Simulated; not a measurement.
**C2H6AlF: molecular dynamics**

Aim: follow the molecule's vibrations and see whether its bonds hold. The start is relaxed first. Runs: 400 steps of 0.5 fs under a Langevin thermostat at 200 K; 400 steps of 0.25 fs under a Nosé-Hoover thermostat at 400 K. SMILES of the start: FC[CH2][AlH2].

Program: an electronic-structure code. Level of theory: RHF/def2-SVP. These are calculated values, not measurements.

## Step 1: The starting structure

Bond lengths: F1–C2 1.325 Å, C2–C3 1.515 Å, C3–Al4 2.015 Å, C2–H5 1.118 Å, C2–H6 1.113 Å, C3–H7 1.169 Å, C3–H8 1.052 Å, Al4–H9 1.578 Å, Al4–H10 1.581 Å. Angles (14 of 15 angles, heavy atoms first): F1–C2–C3 107.8°, C2–C3–Al4 112.8°, F1–C2–H5 109.8°, F1–C2–H6 109.6°, C3–C2–H5 110.5°, C3–C2–H6 110.7°, C2–C3–H7 107.9°, C2–C3–H8 111.7°, Al4–C3–H7 104.6°, Al4–C3–H8 112.0°, C3–Al4–H9 117.2°, C3–Al4–H10 119.0°, H5–C2–H6 108.5°, H7–C3–H8 107.4°.

Coordinates:

```xyz
10

F    -1.4882    1.2282    0.1098
C    -0.3460    1.0028    0.7426
C     0.0175   -0.4527    0.5350
Al    0.4984   -0.8724   -1.3761
H     0.4529    1.6683    0.3305
H    -0.4689    1.2270    1.8259
H     0.9949   -0.6688    1.1388
H    -0.7288   -1.0960    0.9035
H     0.2898    0.2728   -2.4410
H     0.8616   -2.3604   -1.7659
```

## Step 2: Relaxing the start

Input file input.yaml:

```yaml
crystal:
  periodic: [false, false, false]
  atoms:
    - { symbol: F, position_ang: [-1.4882, 1.2282, 0.1098] }
    - { symbol: C, position_ang: [-0.346, 1.0028, 0.7426] }
    - { symbol: C, position_ang: [0.0175, -0.4527, 0.535] }
    - { symbol: Al, position_ang: [0.4984, -0.8724, -1.3761] }
    - { symbol: H, position_ang: [0.4529, 1.6683, 0.3305] }
    - { symbol: H, position_ang: [-0.4689, 1.227, 1.8259] }
    - { symbol: H, position_ang: [0.9949, -0.6688, 1.1388] }
    - { symbol: H, position_ang: [-0.7288, -1.096, 0.9035] }
    - { symbol: H, position_ang: [0.2898, 0.2728, -2.441] }
    - { symbol: H, position_ang: [0.8616, -2.3604, -1.7659] }
basis:
  gaussian: { orbitals: def2-SVP }
hamiltonian:
  xc: hf
relax:
  f_tol: 0.02
  max_steps: 40
```

On the command line:

```
> dft run input.yaml --threads 2 --pin off --max-ram 3072MiB --backend cpu --events-out ev --progress --plain --runs-dir out
```

Standard output, cut to the lines that bear on the results:

```text
Warning: RAYON_NUM_THREADS=2 ignored (pool sized by the plan → 2); use --threads N
[...]
Functional definition: HF
[...]
968 factors; integrals over basis functions are off by at most 4.8e-4 eV
[...]
mean field -11438.01502400 eV, -420.3392991670 hartree, gradient 3.2e-5 eV, S^2 0.000000; 0 other end points of the search recorded, 0 dependent functions left out
[...]
reference -11438.01502400 eV, -420.3392991670 hartree; 20, 20 occupied and 70, 70 virtual orbitals, 968 factors
relax step   1: F+E_penalty+E_count = -11438.01502400 eV  Δ(F+E_penalty+E_count) = +0.000e0 eV  max|allowed force component| = 3.748e0 eV/Å  Δτ_max = 0.0000 Å  (35 SCF iters, accepted)
[...]
relax step   4: F+E_penalty+E_count = -11438.29996963 eV  Δ(F+E_penalty+E_count) = -1.554e-2 eV  max|allowed force component| = 2.222e-1 eV/Å  Δτ_max = 0.1290 Å  (31 SCF iters, accepted)
[...]
relax step   7: F+E_penalty+E_count = -11438.33746486 eV  Δ(F+E_penalty+E_count) = -1.427e-2 eV  max|allowed force component| = 2.674e-1 eV/Å  Δτ_max = 0.1959 Å  (30 SCF iters, accepted)
[...]
relax step  10: F+E_penalty+E_count = -11438.36412158 eV  Δ(F+E_penalty+E_count) = -1.597e-2 eV  max|allowed force component| = 2.845e-1 eV/Å  Δτ_max = 0.0971 Å  (30 SCF iters, accepted)
[...]
relax step  11: F+E_penalty+E_count = -11438.38029754 eV  Δ(F+E_penalty+E_count) = -1.618e-2 eV  max|allowed force component| = 1.537e-1 eV/Å  Δτ_max = 0.0976 Å  (30 SCF iters, accepted)
[...]
relax step  12: F+E_penalty+E_count = -11438.40454807 eV  Δ(F+E_penalty+E_count) = -2.425e-2 eV  max|allowed force component| = 2.938e-1 eV/Å  Δτ_max = 0.1463 Å  (31 SCF iters, accepted)
[...]
968 factors; integrals over basis functions are off by at most 4.2e-4 eV
[...]
```

## Step 3: More of the same log: start relaxed

Output, continued, cut to the lines that bear on the results:

```text
mean field -11438.44495950 eV, -420.3550990051 hartree, gradient 6.4e-5 eV, S^2 0.000000; 0 other end points of the search recorded, 0 dependent functions left out
[...]
reference -11438.44495950 eV, -420.3550990051 hartree; 20, 20 occupied and 70, 70 virtual orbitals, 968 factors
relax step  13: F+E_penalty+E_count = -11438.44495950 eV  Δ(F+E_penalty+E_count) = -4.041e-2 eV  max|allowed force component| = 4.347e-1 eV/Å  Δτ_max = 0.1953 Å  (30 SCF iters, accepted)
[...]
relax step  15: F+E_penalty+E_count = -11438.52161366 eV  Δ(F+E_penalty+E_count) = -2.315e-2 eV  max|allowed force component| = 1.055e0 eV/Å  Δτ_max = 0.1929 Å  (30 SCF iters, accepted)
[...]
relax step  17: F+E_penalty+E_count = -11438.57378329 eV  Δ(F+E_penalty+E_count) = -5.217e-2 eV  max|allowed force component| = 1.542e-1 eV/Å  Δτ_max = 0.0963 Å  (30 SCF iters, accepted)
[...]
Atom 0 at    -0.945292     0.885091    -0.642227 Å, force    -0.003528    -0.000588    -0.013109 eV/Å
Atom 1 at    -0.424833     0.795092     0.741872 Å, force     0.001344     0.007144     0.008244 eV/Å
Atom 2 at     0.524146    -0.365003     0.689518 Å, force    -0.000387    -0.003343    -0.004674 eV/Å
Atom 3 at     0.159992    -0.669550    -1.277749 Å, force     0.002336    -0.001237     0.008293 eV/Å
Atom 4 at     0.011233     1.774171     0.904573 Å, force    -0.000376     0.000030     0.004575 eV/Å
Atom 5 at    -1.323353     0.665486     1.334465 Å, force     0.002810    -0.001590     0.001864 eV/Å
Atom 6 at     1.546055    -0.073006     0.932247 Å, force    -0.000550     0.002803     0.001858 eV/Å
Atom 7 at     0.217920    -1.177503     1.348712 Å, force     0.000359    -0.001662     0.000704 eV/Å
Atom 8 at     1.180520    -0.082477    -2.335611 Å, force     0.002673     0.001256    -0.004893 eV/Å
Atom 9 at    -0.863188    -1.803500    -1.692701 Å, force    -0.004680    -0.002813    -0.002861 eV/Å
Dipole moment:    -0.010353     0.245904     0.615159 e Å
```

Run time: 34 s. Hardware: 2 threads of Arm Neoverse N1, shared host; peak memory 0.16 GiB.

The steps of the relaxation:

| step | energy from step 1 (eV) | largest force component (eV/Å) |
| --- | --- | --- |
| 1 | 0.0000 | 3.7477 |
| 2 | -0.2199 | 1.0534 |
| 3 | -0.2694 | 0.3234 |
| 4 | -0.2849 | 0.2222 |
| 5 | -0.2992 | 0.1773 |
| 6 | -0.3082 | 0.1611 |
| 7 | -0.3224 | 0.2674 |
| 8 | -0.3331 | 0.3183 |
| 9x | -0.3243 | 0.5252 |
| 10 | -0.3491 | 0.2845 |
| 11 | -0.3653 | 0.1537 |
| 12 | -0.3895 | 0.2938 |
| 13 | -0.4299 | 0.4347 |
| 14 | -0.4834 | 0.5622 |
| 15 | -0.5066 | 1.0548 |
| 16x | -0.4564 | 1.5260 |
| 17 | -0.5588 | 0.1542 |
| 18 | -0.5619 | 0.3096 |
| 19 | -0.5726 | 0.0811 |
| 20 | -0.5736 | 0.0462 |
| 21 | -0.5738 | 0.0131 |

Step 1 is the start. 2 steps were tried and not accepted (marked x).

After: Bond lengths: F1–C2 1.481 Å, C2–C3 1.500 Å, F1–Al4 2.011 Å, C3–Al4 2.024 Å, C2–H5 1.084 Å, C2–H6 1.084 Å, C3–H7 1.090 Å, C3–H8 1.090 Å, Al4–H9 1.583 Å, Al4–H10 1.583 Å. Angles (14 of 19 angles, heavy atoms first): F1–C2–C3 103.7°, C2–F1–Al4 93.2°, C2–C3–Al4 92.1°, F1–Al4–C3 71.1°, F1–C2–H5 103.1°, F1–C2–H6 103.1°, C3–C2–H5 116.7°, C3–C2–H6 116.8°, C2–C3–H7 112.2°, C2–C3–H8 112.2°, Al4–C3–H7 115.2°, Al4–C3–H8 115.2°, F1–Al4–H9 106.2°, F1–Al4–H10 106.3°.

Pairs that crossed the distance rule for bonds on the way: came closer F1–Al4.

## Step 4: Run 1

400 steps of 0.5 fs under a Langevin thermostat at 200 K, from the relaxed start.

Input file input.yaml:

```yaml
crystal:
  periodic: [false, false, false]
  atoms:
    - { symbol: F, position_ang: [-0.945292, 0.885091, -0.642227] }
    - { symbol: C, position_ang: [-0.424833, 0.795092, 0.741872] }
    - { symbol: C, position_ang: [0.524146, -0.365003, 0.689518] }
    - { symbol: Al, position_ang: [0.159992, -0.66955, -1.277749] }
    - { symbol: H, position_ang: [0.011233, 1.774171, 0.904573] }
    - { symbol: H, position_ang: [-1.323353, 0.665486, 1.334465] }
    - { symbol: H, position_ang: [1.546055, -0.073006, 0.932247] }
    - { symbol: H, position_ang: [0.21792, -1.177503, 1.348712] }
    - { symbol: H, position_ang: [1.18052, -0.082477, -2.335611] }
    - { symbol: H, position_ang: [-0.863188, -1.8035, -1.692701] }
basis:
  gaussian: { orbitals: def2-SVP }
hamiltonian:
  xc: hf
md:
  timestep: 0.5
  n_steps: 400
  ensemble: nvt_langevin
  temperature: 200.0
  initial_velocities: maxwell_boltzmann
  seed: 487040
  friction: 0.02
```

On the command line:

```
> dft run input.yaml --threads 2 --pin off --max-ram 3072MiB --backend cpu --events-out ev --progress --plain --runs-dir out
```

Standard output, cut to the lines that bear on the results:

```text
Warning: RAYON_NUM_THREADS=2 ignored (pool sized by the plan → 2); use --threads N
[...]
[... 1 set-up line as earlier in the session ...]
[...]
969 factors; integrals over basis functions are off by at most 3.5e-4 eV
[...]
mean field -11438.58883400 eV, -420.3603862954 hartree, gradient 1.8e-5 eV, S^2 0.000000; 0 other end points of the search recorded, 0 dependent functions left out
[...]
reference -11438.58883400 eV, -420.3603862954 hartree; 20, 20 occupied and 70, 70 virtual orbitals, 969 factors
md step     0: t =     0.00 fs  T =   180.0 K  F+E_penalty+E_count = -11438.58883400 eV  E_kin = 0.232668 eV  (32 SCF iters)
[...]
md step    25: t =    12.50 fs  T =   124.6 K  F+E_penalty+E_count = -11438.38947336 eV  E_kin = 0.161110 eV  (32 SCF iters)
[...]
md step    50: t =    25.00 fs  T =   225.7 K  F+E_penalty+E_count = -11438.44853823 eV  E_kin = 0.291739 eV  (33 SCF iters)
[...]
md step    75: t =    37.50 fs  T =   216.4 K  F+E_penalty+E_count = -11438.42117200 eV  E_kin = 0.279772 eV  (32 SCF iters)
[...]
md step   100: t =    50.00 fs  T =   206.2 K  F+E_penalty+E_count = -11438.39426717 eV  E_kin = 0.266542 eV  (33 SCF iters)
md step   101: t =    50.50 fs  T =   194.8 K  F+E_penalty+E_count = -11438.38161864 eV  E_kin = 0.251761 eV  (33 SCF iters)
```

## Step 5: More of the same log: dynamics from the start

Output, continued, cut to the lines that bear on the results:

```text
md step   102: t =    51.00 fs  T =   190.3 K  F+E_penalty+E_count = -11438.37556761 eV  E_kin = 0.246019 eV  (32 SCF iters)
[...]
md step   134: t =    67.00 fs  T =   152.3 K  F+E_penalty+E_count = -11438.37893255 eV  E_kin = 0.196800 eV  (32 SCF iters)
[...]
md step   166: t =    83.00 fs  T =   190.8 K  F+E_penalty+E_count = -11438.39442558 eV  E_kin = 0.246679 eV  (32 SCF iters)
[...]
md step   198: t =    99.00 fs  T =   255.9 K  F+E_penalty+E_count = -11438.38497489 eV  E_kin = 0.330757 eV  (32 SCF iters)
[...]
md step   230: t =   115.00 fs  T =   237.8 K  F+E_penalty+E_count = -11438.37202002 eV  E_kin = 0.307342 eV  (32 SCF iters)
md step   231: t =   115.50 fs  T =   248.0 K  F+E_penalty+E_count = -11438.38542707 eV  E_kin = 0.320595 eV  (32 SCF iters)
```

## Step 6: The log goes on: dynamics from the start

Output, continued, cut to the lines that bear on the results:

```text
md step   232: t =   116.00 fs  T =   243.1 K  F+E_penalty+E_count = -11438.38327762 eV  E_kin = 0.314178 eV  (33 SCF iters)
[...]
md step   257: t =   128.50 fs  T =   252.6 K  F+E_penalty+E_count = -11438.33610027 eV  E_kin = 0.326533 eV  (32 SCF iters)
[...]
md step   282: t =   141.00 fs  T =   262.9 K  F+E_penalty+E_count = -11438.31500301 eV  E_kin = 0.339818 eV  (32 SCF iters)
[...]
md step   307: t =   153.50 fs  T =   209.6 K  F+E_penalty+E_count = -11438.25177535 eV  E_kin = 0.270926 eV  (33 SCF iters)
[...]
md step   398: t =   199.00 fs  T =   220.2 K  F+E_penalty+E_count = -11438.43676253 eV  E_kin = 0.284579 eV  (32 SCF iters)
md step   399: t =   199.50 fs  T =   210.3 K  F+E_penalty+E_count = -11438.42879581 eV  E_kin = 0.271785 eV  (32 SCF iters)
[...]
Atom 0 at    -0.706515     0.819383    -0.658291 Å, force     0.442120    -0.184967    -0.185523 eV/Å
Atom 1 at     0.125854     0.282734     0.502805 Å, force    -0.074761    -0.363451    -1.210546 eV/Å
Atom 2 at     0.406053    -1.142039     0.075684 Å, force    -0.133351     1.110849     0.369285 eV/Å
Atom 3 at    -0.171689    -0.702447    -1.781911 Å, force     0.036137    -0.124475    -0.392976 eV/Å
Atom 4 at     0.928584     1.003494     0.512690 Å, force     0.293985    -0.092474     0.266432 eV/Å
Atom 5 at    -0.585827     0.420500     1.272381 Å, force    -0.360578     0.164956     1.092214 eV/Å
Atom 6 at     1.426849    -1.454814     0.237972 Å, force     0.397509     0.064856    -0.058475 eV/Å
Atom 7 at    -0.246597    -1.785356     0.630027 Å, force    -0.412056    -0.649270     0.258336 eV/Å
Atom 8 at     1.013493    -0.308540    -2.730572 Å, force     0.217906     0.272792    -0.131760 eV/Å
Atom 9 at    -1.470680    -1.216059    -2.468603 Å, force    -0.406912    -0.198816    -0.006986 eV/Å
Dipole moment:     0.161058     0.109814     0.734014 e Å
```

Wall time 8.5 min (2 threads of Arm Neoverse N1, shared host); peak memory 0.15 GiB.

## Step 7: The trajectory

The trajectory, every 21 steps (energies from step 0):

| time (fs) | T (K) | potential energy change (meV/atom) |
| --- | --- | --- |
| 0.0 | 180 | 0.0 |
| 10.5 | 214 | 6.2 |
| 21.0 | 241 | 12.2 |
| 31.5 | 243 | 15.1 |
| 42.0 | 238 | 17.4 |
| 52.5 | 178 | 21.0 |
| 63.0 | 192 | 18.8 |
| 73.5 | 254 | 9.9 |
| 84.0 | 157 | 19.0 |
| 94.5 | 217 | 19.7 |
| 105.0 | 289 | 20.1 |
| 115.5 | 248 | 20.3 |
| 126.0 | 321 | 21.7 |
| 136.5 | 342 | 22.8 |
| 147.0 | 326 | 22.7 |
| 157.5 | 274 | 26.5 |
| 168.0 | 308 | 11.5 |
| 178.5 | 212 | 25.1 |
| 189.0 | 149 | 26.4 |
| 199.5 | 210 | 16.0 |
| 200.0 | 198 | 16.9 |

time (fs), T (K) and a bar:
```
      0.0        180 ############
      8.5        147 #######
     17.5        144 ######
     26.0        259 ##########################
     35.0        234 #####################
     43.5        222 ###################
     52.0        196 ###############
     61.0        161 #########
     69.5        209 #################
     78.5        263 ##########################
     87.0        106 
     95.5        201 ################
    104.5        277 #############################
    113.0        177 ############
    121.5        243 #######################
    130.5        277 #############################
    139.0        285 ##############################
    148.0        267 ###########################
    156.5        268 ###########################
    165.0        199 ################
    174.0        201 ################
    182.5        211 ##################
    191.5        145 #######
    200.0        198 ################
```

Maxima of the velocity power spectrum (cm⁻¹, relative height; resolution about 330 cm⁻¹): 540 (78), 1130 (28), 3250 (100).

## Step 8: Snapshots as a file

Extended XYZ, with forces in eV/Å:

```xyz
10
time_fs=25.0 T=226 dE=0.1403
F    -0.815    0.864   -0.689   -0.734    0.647    0.234
C    -0.344    0.750    0.759    0.435    0.453   -0.739
C     0.559   -0.436    0.635   -0.473    0.611   -0.788
Al    0.102   -0.669   -1.353   -0.051   -0.241   -0.155
H     0.119    1.726    0.913    0.037   -0.303   -0.076
H    -1.280    0.722    1.305    0.036   -0.484    0.006
H     1.585   -0.191    0.806    0.740    0.202    0.268
H     0.262   -1.251    1.233   -0.356   -1.064    0.930
H     1.059   -0.058   -2.463    0.113   -0.114    0.075
H    -0.944   -1.815   -1.810    0.253    0.294    0.246
10
time_fs=50.0 T=206 dE=0.1946
F    -0.824    0.910   -0.710    0.553   -0.601    0.353
C    -0.257    0.602    0.692    1.591    1.906   -0.086
C     0.599   -0.599    0.521    1.010   -0.787    0.848
Al    0.067   -0.723   -1.411    0.307   -0.078   -0.113
H     0.278    1.558    0.913   -0.616   -0.969   -0.261
H    -1.149    0.538    1.262   -0.782   -0.296    0.468
H     1.718   -0.446    0.708   -1.777    0.116   -0.282
H     0.264   -1.459    1.154    0.177    0.756   -0.602
H     1.202   -0.396   -2.463   -0.126    0.156   -0.109
H    -1.107   -1.698   -1.716   -0.337   -0.202   -0.217
10
time_fs=75.0 T=292 dE=0.1039
F    -0.761    0.876   -0.651   -0.200    0.107   -0.280
C    -0.199    0.566    0.660   -0.588   -0.417    1.000
C     0.577   -0.696    0.437   -1.451   -0.503   -0.438
Al    0.008   -0.776   -1.492   -0.395   -0.439   -0.304
H     0.423    1.420    0.888   -0.245    0.305    0.169
H    -1.112    0.473    1.312    1.248    0.291   -0.694
H     1.620   -0.635    0.600    1.246    0.405    0.267
H     0.188   -1.527    1.014   -0.119   -0.169    0.195
H     0.995   -0.241   -2.597    0.063    0.015   -0.101
H    -1.228   -1.754   -1.910    0.441    0.406    0.187
10
time_fs=100.0 T=248 dE=0.2229
F    -0.749    0.894   -0.628    0.101    0.186   -0.116
C    -0.157    0.551    0.688    2.467   -0.038   -2.531
C     0.533   -0.735    0.405    0.726   -0.876   -0.508
Al   -0.030   -0.814   -1.601    0.632    0.648    0.875
H     0.535    1.351    0.902   -0.289    0.508    0.103
H    -0.986    0.525    1.285   -2.058   -0.069    1.905
H     1.650   -0.703    0.460   -0.958    0.243    0.210
H     0.176   -1.518    1.071    0.028   -0.278   -0.078
H     1.072   -0.329   -2.668   -0.254   -0.081    0.249
H    -1.261   -1.630   -2.070   -0.396   -0.243   -0.107
10
time_fs=125.0 T=273 dE=0.2722
F    -0.700    0.940   -0.653    0.552   -0.051    0.310
C    -0.153    0.453    0.612   -1.776   -0.268    2.013
C     0.510   -0.865    0.274    0.149   -0.749    1.147
Al   -0.061   -0.785   -1.600   -0.471    0.147   -0.917
H     0.507    1.226    1.036   -0.550   -0.131   -0.629
H    -1.122    0.339    1.270    2.311    0.332   -1.405
H     1.620   -0.914    0.433   -1.104    0.319   -0.026
H     0.021   -1.670    0.872    0.576    0.461   -0.509
H     0.979   -0.272   -2.664    0.128   -0.021   -0.120
H    -1.426   -1.445   -2.102    0.186   -0.038    0.137
10
time_fs=150.0 T=250 dE=0.2999
F    -0.672    0.867   -0.586   -0.809    0.492   -0.677
C    -0.127    0.397    0.655    2.633   -0.724   -1.825
C     0.440   -0.973    0.251   -0.676    1.734   -0.739
Al   -0.171   -0.773   -1.724    0.730    0.224    0.265
H     0.601    1.155    0.917    0.228   -0.062   -0.005
H    -0.907    0.462    1.318   -2.100   -0.307    1.715
H     1.500   -0.981    0.371    0.917   -0.146    0.192
H     0.006   -1.763    0.809   -0.453   -0.953    0.534
H     0.710    0.022   -2.850   -0.262   -0.421    0.521
H    -1.278   -1.786   -2.219   -0.208    0.163    0.018
10
time_fs=175.0 T=201 dE=0.2594
F    -0.708    0.830   -0.627    0.287   -0.062   -0.133
C    -0.001    0.309    0.589   -0.989    1.016    0.453
C     0.443   -1.065    0.154    0.411   -1.301    1.619
Al   -0.152   -0.728   -1.748   -0.677    0.029   -0.004
H     0.825    1.023    0.687   -0.415   -0.255    0.177
H    -0.816    0.520    1.355    1.497   -0.878   -0.821
H     1.561   -1.170    0.303   -1.321    0.090   -0.291
H    -0.045   -1.917    0.743    0.541    1.341   -0.910
H     1.022   -0.224   -2.661    0.057    0.029   -0.270
H    -1.584   -1.225   -2.332    0.609   -0.008    0.180
10
time_fs=200.0 T=198 dE=0.1686
F    -0.707    0.819   -0.658    0.442   -0.185   -0.185
C     0.126    0.283    0.503   -0.075   -0.363   -1.210
C     0.406   -1.142    0.076   -0.133    1.111    0.369
Al   -0.172   -0.702   -1.782    0.036   -0.124   -0.393
H     0.929    1.004    0.513    0.294   -0.092    0.266
H    -0.586    0.420    1.272   -0.361    0.165    1.092
H     1.427   -1.455    0.238    0.398    0.065   -0.059
H    -0.247   -1.785    0.630   -0.412   -0.649    0.258
H     1.014   -0.308   -2.731    0.218    0.273   -0.132
H    -1.471   -1.216   -2.469   -0.407   -0.199   -0.007
```

On run 1: Against a set 200 K the second half averages 240 K with a spread of 48 K. No bond forms or breaks.

## Step 9: Run 2

400 steps of 0.25 fs under a Nosé-Hoover thermostat at 400 K, starting from the last frame of an earlier run, with new velocities. H is given a mass of 2.014 u.

Input file input.yaml:

```yaml
crystal:
  periodic: [false, false, false]
  atoms:
    - { symbol: F, position_ang: [-0.706515, 0.819383, -0.658291] }
    - { symbol: C, position_ang: [0.125854, 0.282734, 0.502805] }
    - { symbol: C, position_ang: [0.406053, -1.142039, 0.075684] }
    - { symbol: Al, position_ang: [-0.171689, -0.702447, -1.781911] }
    - { symbol: H, position_ang: [0.928584, 1.003494, 0.51269] }
    - { symbol: H, position_ang: [-0.585827, 0.4205, 1.272381] }
    - { symbol: H, position_ang: [1.426849, -1.454814, 0.237972] }
    - { symbol: H, position_ang: [-0.246597, -1.785356, 0.630027] }
    - { symbol: H, position_ang: [1.013493, -0.30854, -2.730572] }
    - { symbol: H, position_ang: [-1.47068, -1.216059, -2.468603] }
basis:
  gaussian: { orbitals: def2-SVP }
hamiltonian:
  xc: hf
md:
  timestep: 0.25
  n_steps: 400
  ensemble: nvt_nose_hoover
  temperature: 400.0
  initial_velocities: maxwell_boltzmann
  seed: 785279
  nose_hoover: { tau: 300.0, chain_length: 5 }
  masses: [{ species: H, mass: 2.014 }]
```

On the command line:

```
> dft run input.yaml --threads 2 --pin off --max-ram 3072MiB --backend cpu --events-out ev --progress --plain --runs-dir out
```

Standard output, cut to the lines that bear on the results:

```text
Warning: RAYON_NUM_THREADS=2 ignored (pool sized by the plan → 2); use --threads N
[...]
[... 1 set-up line as earlier in the session ...]
[...]
967 factors; integrals over basis functions are off by at most 3.3e-4 eV
[...]
mean field -11438.42026344 eV, -420.3541914418 hartree, gradient 2.0e-5 eV, S^2 0.000000; 0 other end points of the search recorded, 0 dependent functions left out
[...]
reference -11438.42026344 eV, -420.3541914418 hartree; 20, 20 occupied and 70, 70 virtual orbitals, 967 factors
md step     0: t =     0.00 fs  T =   400.0 K  F+E_penalty+E_count = -11438.42026344 eV  E_kin = 0.413632 eV  conserved = -11438.00663145 eV  (33 SCF iters)
[...]
md step    20: t =     5.00 fs  T =   272.6 K  F+E_penalty+E_count = -11438.28832460 eV  E_kin = 0.281912 eV  conserved = -11438.00641476 eV  (25 SCF iters)
[...]
md step    40: t =    10.00 fs  T =   250.4 K  F+E_penalty+E_count = -11438.26539497 eV  E_kin = 0.258935 eV  conserved = -11438.00650272 eV  (26 SCF iters)
[...]
md step    60: t =    15.00 fs  T =   321.5 K  F+E_penalty+E_count = -11438.33898912 eV  E_kin = 0.332504 eV  conserved = -11438.00662469 eV  (25 SCF iters)
[...]
md step    80: t =    20.00 fs  T =   238.2 K  F+E_penalty+E_count = -11438.25250119 eV  E_kin = 0.246323 eV  conserved = -11438.00645560 eV  (25 SCF iters)
md step    81: t =    20.25 fs  T =   241.3 K  F+E_penalty+E_count = -11438.25568250 eV  E_kin = 0.249498 eV  conserved = -11438.00646892 eV  (25 SCF iters)
```

[end of part 1 of 2]
